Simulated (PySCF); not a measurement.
**[NdSF]+: other functionals and bases at one geometry**

The task here is to estimate one member of a computed series from the others.

Method: several levels, as the steps say, no spin–orbit coupling; program: PySCF 2.14.0.

1 further run of the same task is left out (for a known fault of the program).

## The system as given

3 atoms, charge 1, spin multiplicity 1.

Bond lengths: Nd1–S2 2.250 Å, Nd1–F3 1.963 Å. Angles: S2–Nd1–F3 102.4°.

As a file:

```xyz
3

Nd   -0.1821    0.0000   -0.5249
S     1.6106    0.0000    0.8346
F    -1.6754    0.0000    0.7492
```

Formal oxidation states: Nd +4. Each metal's 2 4f electrons lie in its core potential, so multiplicities, spins and levels count the valence alone. An earlier session relaxed this geometry at PBE0, Nd lcecp-2-SVP with ECP48, S def2-SVP, F def2-SVP (singlet, point group Cs).

At PBE0 on the finer grid: E = -537.386919 Eh, frontier levels not given, since the 4f levels lie in the core, Mulliken charge on Nd1 +1.36 e, largest force component 0.007 eV/Å. 

Levels to run: B3LYP; BLYP; PBE0, TZVP. Hardware: 2 threads of Arm Neoverse V1, shared host.

Set-up of the first run:

Input file run.py (the lines that set the calculation):

```python
mol = gto.M(atom='''
Nd    -0.18206     0.00000    -0.52487
S      1.61064     0.00000     0.83460
F     -1.67536     0.00000     0.74919''',
    basis={'Nd': 'lcecp-2-SVP', 'S': 'def2-SVP', 'F': 'def2-SVP'},
    ecp={'Nd': 'lcecp-2-SVP'},
    charge=1, spin=0)
mf = dft.RKS(mol, xc='B3LYP')
mf.grids.atom_grid = (75, 302)  # f atoms: unpruned, at least (60, 302)
mf = mf.density_fit()  # fitting sets: Nd AutoAux, S def2-universal-JKFIT, F def2-universal-JKFIT
mf.conv_tol = 1e-08; mf.max_cycle = 55
mf.kernel(dm0)  # dm0: the density of the relaxed state
```

The run is started by

```
> OMP_NUM_THREADS=2 python run.py
```

Among the steps run: B3LYP; BLYP; PBE0, TZVP.

One table of the session follows, with a row left open; its other results are not shown here.

```
              level  charge on Nd1 (e)  dipole (D)  largest force component (eV/Å)
PBE0 (relaxed here)               1.36        6.11                            0.01
              B3LYP                  ?           ?                               ?
               BLYP               1.20        5.48                            1.31
         PBE0, TZVP               1.58        6.11                            0.19
```

Q: Estimate the row for B3LYP from the others.

As computed: charge on Nd1 (e): 1.30; dipole (D): 5.96; largest force component (eV/Å): 0.58. In the column «charge on Nd1 (e)» it lies between BLYP (1.20) and PBE0 (relaxed here) (1.36).

Times are on 2 threads of Arm Neoverse V1, shared host; the first row also made further properties. The dipole of a charged species depends on the origin, so these sizes hold for this origin alone.

The largest leftover force, 1.31 eV/Å with BLYP, stands at a geometry relaxed at another level. The Mulliken charge on Nd spans +1.20 to +1.58 e over the levels. With 4f in the core, its levels are missing from HOMO and gap, and its count is fixed, so no charge can pass from the ligands into it. Total energies of different levels can't be compared. Spin–orbit coupling is left out throughout.

Run times: 5 timed runs behind this (inputs of 3 atoms) took 1.9 to 10 s of wall time each (median 3.7 s), on 2 threads of Arm Neoverse V1. The machines were shared with other jobs, which can slow a run.
